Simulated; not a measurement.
# Lu2AsN: a single-point run

Wanted: a converged single-point run for Lu2AsN, and a check of what comes out. The structure is shown as the input types it. The cell is built on a prototype (ordering on rocksalt) and needn't be the phase found in nature.

Method: density functional or hybrid calculation with the settings of its input, plane waves (as first typed).

5 further runs of the same task are left out: 3 for a known fault of the program, 2 that didn't finish.

### 1 Starting point

It takes space group R-3m (No. 166, trigonal). Conventional cell: a = 3.622 Å, b = 3.622 Å, c = 18.525 Å, α = 90.00°, β = 90.00°, γ = 120.00°. N (site symmetry -3m) is surrounded by 6 Lu at 2.46 Å. As (site symmetry -3m) has 6 Lu at 2.75 Å as nearest neighbours. Lu (site symmetry 3m) is surrounded by 3 N at 2.46 Å and 3 As at 2.75 Å.

As a file:

```cif
data_structure
_symmetry_space_group_name_H-M 'P 1'
_symmetry_Int_Tables_number 1
_cell_length_a 6.5194
_cell_length_b 6.5194
_cell_length_c 6.5194
_cell_angle_alpha 32.253
_cell_angle_beta 32.253
_cell_angle_gamma 32.253
_cell_volume 70.14
loop_
_atom_site_label
_atom_site_type_symbol
_atom_site_fract_x
_atom_site_fract_y
_atom_site_fract_z
_atom_site_occupancy
N1 N 0.00000 0.00000 0.00000 1
As1 As 0.50000 0.50000 0.50000 1
Lu1 Lu 0.26316 0.26316 0.26316 1
Lu2 Lu 0.73684 0.73684 0.73684 1
```

### 2 Running it

input.yaml

```yaml
crystal:
  lattice:
    - [1.8108393492, 1.0454885857, 6.174994302]
    - [-1.8108393492, 1.0454885857, 6.174994302]
    - [0.0, -2.0909771714, 6.174994302]
  atoms:
    - { symbol: "N", position: [1.0, 0.0, 0.0] }
    - { symbol: As, position: [0.5, 0.5, 0.5] }
    - { symbol: Lu, position: [0.2631637544, 0.2631637544, 0.2631637544] }
    - { symbol: Lu, position: [0.7368362456, 0.7368362456, 0.7368362456] }
kpoints:
  mp_grid: { grid: [6, 6, 6] }
hamiltonian:
  xc: pbe
scf:
  occupations: { method: fermi_dirac, width: 0.02 }
  n_extra_bands: 5
  max_iter: 50
output:
  forces: true
  stress: true
  eigenvalues: true
basis:
  ecutwfc: 120
```

Command:

```sh
$ dft run input.yaml --threads 4 --pin off --max-ram 3686MiB --backend cpu --events-out ev --progress --plain --runs-dir out
```

Q: Will this input give a usable result? If not, why, and what should change?

The run converged and reported no error, with warnings (cutoff below recommended). It gives a pressure of -52 GPa and a largest force of 20.8 eV/Å, which is large.

Look at the input: basis.ecutwfc is 120. With so few plane waves the basis is incomplete by a wide margin. The potentials' recommended cutoff is 420 eV.

To check: delete basis.ecutwfc (the default then holds).

Cost: of two timed runs behind this (inputs of 4 atoms), the shorter took 0.7 s of wall time and the longer 2.4 s, on 4 threads (processor not recorded). Among them: PBE single point, 2.4 s. The program was a development build.
